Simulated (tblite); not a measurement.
# IPEA1-xTB (ALPB woctanol) run of GeSiN2H8 (SMILES [SiH3]N[NH][GeH3])

What is the energy change on altering one bond length of GeSiN2H8 at IPEA1-xTB (ALPB woctanol)? Input form: a Python script.

Program for the calculation: tblite 0.8.0.

9 further runs of the same task are left out: 9 set aside as unsound or not needed.

## 1. The molecule

The species is GeSiN2H8 (12 atoms), meant as a singlet with charge 0. SMILES: `[SiH3]N[NH][GeH3]`. Geometry: a GFN2-xTB relaxation, a rough one for these elements and not checked as a minimum. This is one conformer, not always the lowest.

Bond lengths: Si1–N2 1.725 Å, N2–N3 1.422 Å, N3–Ge4 1.814 Å, Si1–H5 1.474 Å, Si1–H6 1.461 Å, Si1–H7 1.459 Å, N2–H8 1.015 Å, N3–H9 1.015 Å, Ge4–H10 1.511 Å, Ge4–H11 1.493 Å, Ge4–H12 1.490 Å. Some angles: Si1–N2–N3 118.8°, N2–N3–Ge4 117.9°, Si1–N2–H8 118.6°, N3–N2–H8 113.1°, N2–Si1–H5 113.4°, N2–Si1–H6 102.9°, N2–Si1–H7 106.3°, N2–N3–H9 112.4°, Ge4–N3–H9 118.4°, N3–Ge4–H10 114.0°.

## 2. Energy and one-electron properties at IPEA1-xTB (ALPB woctanol)

File run.py:

```python
import json
import numpy as np
from tblite.interface import Calculator

symbols = ["Si", "N", "N", "Ge", "H", "H", "H", "H", "H", "H", "H", "H"]
numbers = np.array([14, 7, 7, 32, 1, 1, 1, 1, 1, 1, 1, 1])
positions = np.array([  # bohr
    [-0.144885, 4.018276, 0.599289],
    [-1.013649, 0.994431, -0.253337],
    [0.910659, -0.822579, -0.716282],
    [0.305984, -4.068656, 0.202711],
    [1.294973, 5.356089, -1.374851],
    [-2.573335, 5.264777, 1.017542],
    [1.425194, 3.767150, 2.852409],
    [-2.552642, 0.763430, -1.373151],
    [1.841973, -0.497716, -2.361232],
    [-1.972439, -5.229666, -1.066826],
    [2.628307, -5.503393, -0.507373],
    [-0.150139, -4.042143, 2.981100],
])

calc = Calculator("IPEA1-xTB", numbers, positions, charge=0, uhf=0)
calc.add("alpb-solvation", "woctanol")
calc.add("bond-orders")
calc.add("molecular-multipoles")
sp = calc.singlepoint()

thr = 0.2
print(f"Total energy: {sp.get('energy') * 27.211386:.8f} eV")
eps = np.atleast_2d(sp.get("orbital-energies")) * 27.211386
occ = np.atleast_2d(sp.get("orbital-occupations"))
filled = occ.sum(axis=0) if eps.shape[0] == 1 else occ[0]
homo = np.nonzero(filled > 0.5)[0].max()
print("  MO   occupation   energy/eV")
for i in range(max(0, homo - 4), min(eps.shape[1], homo + 5)):
    print(f"{i + 1:4d} {filled[i]:10.4f} {eps[0, i]:12.4f}")
mu = sp.get("dipole") * 2.541746
print(f"Dipole moment: {np.linalg.norm(mu):.4f} D, components " + " ".join(f"{c:.4f}" for c in mu))
q = sp.get("charges")
print("atom     charge    atomic energy/Eh")
for i, (s, e) in enumerate(zip(symbols, sp.get("energies"))):
    print(f"{s:<2}{i + 1:<3} {q[i]:9.4f} {e:14.6f}")
bo = sp.get("bond-orders")
bo = bo[..., 0] if bo.ndim == 3 else bo
print("Bond orders above {}:".format(thr))
for i in range(len(symbols)):
    for k in range(i):
        if bo[i, k] > thr:
            print(f"  {symbols[k]}{k + 1}-{symbols[i]}{i + 1}  {bo[i, k]:.3f}")
print("traceless quadrupole (xx xy yy xz yz zz, e bohr^2):", np.round(sp.get("quadrupole"), 4))
out = {k: np.asarray(sp.get(k)).tolist() for k in ("energy", "gradient", "charges", "dipole", "orbital-energies", "orbital-occupations", "bond-orders", "energies", "quadrupole")}
out.update(symbols=symbols, positions=(positions * 0.529177210903).tolist())
json.dump(out, open("results.json", "w"))
```

On the command line:

```console
$ python run.py
```

Output:

```text
------------------------------------------------------------
  cycle        total energy    energy error   density error
------------------------------------------------------------
      1     -16.12992081329  -1.6290881E+01   4.3618175E-01
      2     -16.25320276120  -1.2328195E-01   2.2707024E-01
      3     -16.22765651236   2.5546249E-02   1.4070053E-01
      4     -16.28502059961  -5.7364087E-02   2.2162986E-02
      5     -16.28751870623  -2.4981066E-03   8.0325128E-03
      6     -16.28765415845  -1.3545222E-04   3.3439361E-03
      7     -16.28766573268  -1.1574234E-05   8.6024795E-04
      8     -16.28766629800  -5.6531480E-07   3.7771277E-04
      9     -16.28766657234  -2.7434781E-07   2.7299331E-05
     10     -16.28766657217   1.6845192E-10   1.5938742E-05
------------------------------------------------------------

 total:                                   0.010 sec
Total energy: -443.20998213 eV
  MO   occupation   energy/eV
   9     2.0000     -14.1842
  10     2.0000     -13.0376
  11     2.0000     -12.9903
  12     2.0000     -12.1027
  13     2.0000     -11.9523
  14     0.0000      -6.3570
  15     0.0000      -5.6584
  16     0.0000      -5.0119
  17     0.0000      -4.8818
Dipole moment: 2.9507 D, components -0.5933 0.6795 -2.8095
atom     charge    atomic energy/Eh
Si1      0.2129      -2.086006
N 2     -0.1996      -3.737690
N 3     -0.1756      -3.725928
Ge4     -0.2606      -2.530683
H 5     -0.0531      -0.538120
H 6     -0.0485      -0.537854
H 7     -0.0572      -0.544623
H 8      0.2214      -0.517022
H 9      0.2277      -0.515847
H 10     0.0433      -0.514320
H 11     0.0514      -0.515595
H 12     0.0377      -0.523980
Bond orders above 0.2:
  Si1-N2  1.286
  N2-N3  0.918
  N3-Ge4  1.267
  Si1-H5  0.969
  Si1-H6  0.959
  Si1-H7  0.968
  N2-H8  0.914
  N3-H9  0.910
  Ge4-H10  0.943
  Ge4-H11  0.945
  Ge4-H12  0.960
traceless quadrupole (xx xy yy xz yz zz, e bohr^2): [ 1.8561 -0.5661 -4.6515  0.1509  0.3449  2.7955]
```

Wall time 0.18 s (1 thread of AMD EPYC 7R43 (Zen 3), shared host).

Atomic charges (e):

```tsv
atom	Mulliken
Si1	+0.213
N2	-0.200
N3	-0.176
Ge4	-0.261
H5	-0.053
H6	-0.048
H7	-0.057
H8	+0.221
H9	+0.228
H10	+0.043
H11	+0.051
H12	+0.038
```

## 3. The distorted shape

File script.py:

```python
import json
import numpy as np
from tblite.interface import Calculator

symbols = ["Si", "N", "N", "Ge", "H", "H", "H", "H", "H", "H", "H", "H"]
numbers = np.array([14, 7, 7, 32, 1, 1, 1, 1, 1, 1, 1, 1])
positions = np.array([  # bohr
    [-0.144885, 4.018276, 0.599289],
    [-1.013649, 0.994431, -0.253337],
    [0.910659, -0.822579, -0.716282],
    [0.305984, -4.068656, 0.202711],
    [1.151261, 5.222562, -1.177813],
    [-2.573335, 5.264777, 1.017542],
    [1.425194, 3.767150, 2.852409],
    [-2.552642, 0.763430, -1.373151],
    [1.841973, -0.497716, -2.361232],
    [-1.972439, -5.229666, -1.066826],
    [2.628307, -5.503393, -0.507373],
    [-0.150139, -4.042143, 2.981100],
])

calc = Calculator("IPEA1-xTB", numbers, positions, charge=0, uhf=0)
calc.add("alpb-solvation", "woctanol")
calc.add("bond-orders")
calc.add("molecular-multipoles")
sp = calc.singlepoint()

thr = 0.1
print(f"E(total): {sp.get('energy') * 2625.4996:.8f} kJ/mol")
eps = np.atleast_2d(sp.get("orbital-energies")) * 27.211386
occ = np.atleast_2d(sp.get("orbital-occupations"))
filled = occ.sum(axis=0) if eps.shape[0] == 1 else occ[0]
homo = np.nonzero(filled > 0.5)[0].max()
print(f"HOMO {eps[0, homo]:.4f} eV")
if homo + 1 < eps.shape[1]:
    print(f"LUMO {eps[0, homo + 1]:.4f} eV, gap {eps[0, homo + 1] - eps[0, homo]:.4f} eV")
mu = sp.get("dipole") * 2.541746
print(f"dipole: {np.linalg.norm(mu):.4f} D, components " + " ".join(f"{c:.4f}" for c in mu))
q = sp.get("charges")
print("atom     charge    atomic energy/Eh")
for i, (s, e) in enumerate(zip(symbols, sp.get("energies"))):
    print(f"{s:<2}{i + 1:<3} {q[i]:9.4f} {e:14.6f}")
bo = sp.get("bond-orders")
bo = bo[..., 0] if bo.ndim == 3 else bo
print("Bond orders above {}:".format(thr))
for i in range(len(symbols)):
    for k in range(i):
        if bo[i, k] > thr:
            print(f"  {symbols[k]}{k + 1}-{symbols[i]}{i + 1}  {bo[i, k]:.3f}")
print("traceless quadrupole (xx xy yy xz yz zz, e bohr^2):", np.round(sp.get("quadrupole"), 4))
out = {k: np.asarray(sp.get(k)).tolist() for k in ("energy", "gradient", "charges", "dipole", "orbital-energies", "orbital-occupations", "bond-orders", "energies", "quadrupole")}
out.update(symbols=symbols, positions=(positions * 0.529177210903).tolist())
json.dump(out, open("results.json", "w"))
```

On the command line:

```console
$ python script.py
```

Output:

```text
------------------------------------------------------------
  cycle        total energy    energy error   density error
------------------------------------------------------------
      1     -16.12542085047  -1.6306599E+01   4.3569838E-01
      2     -16.24845732091  -1.2303647E-01   2.2740851E-01
      3     -16.22247743824   2.5979883E-02   1.4005995E-01
      4     -16.27961286446  -5.7135426E-02   2.2389734E-02
      5     -16.28215905341  -2.5461889E-03   7.9139250E-03
      6     -16.28228591192  -1.2685850E-04   3.3496948E-03
      7     -16.28229763554  -1.1723623E-05   8.4293546E-04
      8     -16.28229816938  -5.3383823E-07   3.6250677E-04
      9     -16.28229842901  -2.5962979E-07   2.8789480E-05
     10     -16.28229842905  -3.9634074E-11   1.5898067E-05
------------------------------------------------------------

 total:                                   0.010 sec
E(total): -42749.16801255 kJ/mol
HOMO -11.9641 eV
LUMO -6.3847 eV, gap 5.5794 eV
dipole: 3.1960 D, components -0.4249 0.8274 -3.0577
atom     charge    atomic energy/Eh
Si1      0.2046      -2.086522
N 2     -0.2005      -3.736422
N 3     -0.1754      -3.725672
Ge4     -0.2599      -2.530214
H 5     -0.0438      -0.537531
H 6     -0.0496      -0.536737
H 7     -0.0583      -0.543463
H 8      0.2217      -0.516669
H 9      0.2292      -0.514957
H 10     0.0432      -0.514344
H 11     0.0515      -0.515517
H 12     0.0373      -0.524249
Bond orders above 0.1:
  Si1-N2  1.279
  N2-N3  0.918
  N3-Ge4  1.267
  Si1-H5  0.994
  Si1-H6  0.958
  Si1-H7  0.966
  N2-H8  0.914
  N3-H9  0.910
  Ge4-H10  0.943
  Ge4-H11  0.945
  Ge4-H12  0.960
traceless quadrupole (xx xy yy xz yz zz, e bohr^2): [ 1.6387  0.2452 -4.1704  0.1637 -0.8595  2.5317]
```

Wall time 0.18 s (1 thread of AMD EPYC 7R43 (Zen 3), shared host).

Atomic charges (e):

```tsv
atom	Mulliken
Si1	+0.205
N2	-0.201
N3	-0.175
Ge4	-0.260
H5	-0.044
H6	-0.050
H7	-0.058
H8	+0.222
H9	+0.229
H10	+0.043
H11	+0.052
H12	+0.037
```

## 4. Summary of results

Level: IPEA1-xTB (ALPB woctanol).

```
                                                          quantity         value
                                         first shape: total energy  -16.28767 Eh
                                        first shape: dipole moment        2.95 D
                                          first shape: HOMO energy     -11.95 eV
                                          first shape: LUMO energy      -6.36 eV
                                        first shape: HOMO–LUMO gap       5.60 eV
                             first shape: largest force on an atom    1.734 eV/Å
                                     distorted shape: total energy  -16.28230 Eh
                                    distorted shape: dipole moment        3.20 D
                                      distorted shape: HOMO energy     -11.96 eV
                                      distorted shape: LUMO energy      -6.38 eV
                                    distorted shape: HOMO–LUMO gap       5.58 eV
                         distorted shape: largest force on an atom    3.738 eV/Å
energy change with the Si1–H5 bond shortened from 1.474 to 1.327 Å      0.146 eV
```

What this shows: With the Si1–H5 bond shortened from 1.474 to 1.327 Å the energy rises by 0.15 eV (3.4 kcal/mol). The first shape isn't relaxed at this level, so the change isn't measured from a minimum. The largest force (first shape) is 1.73 eV/Å: the shape isn't a stationary point for this species at this level.
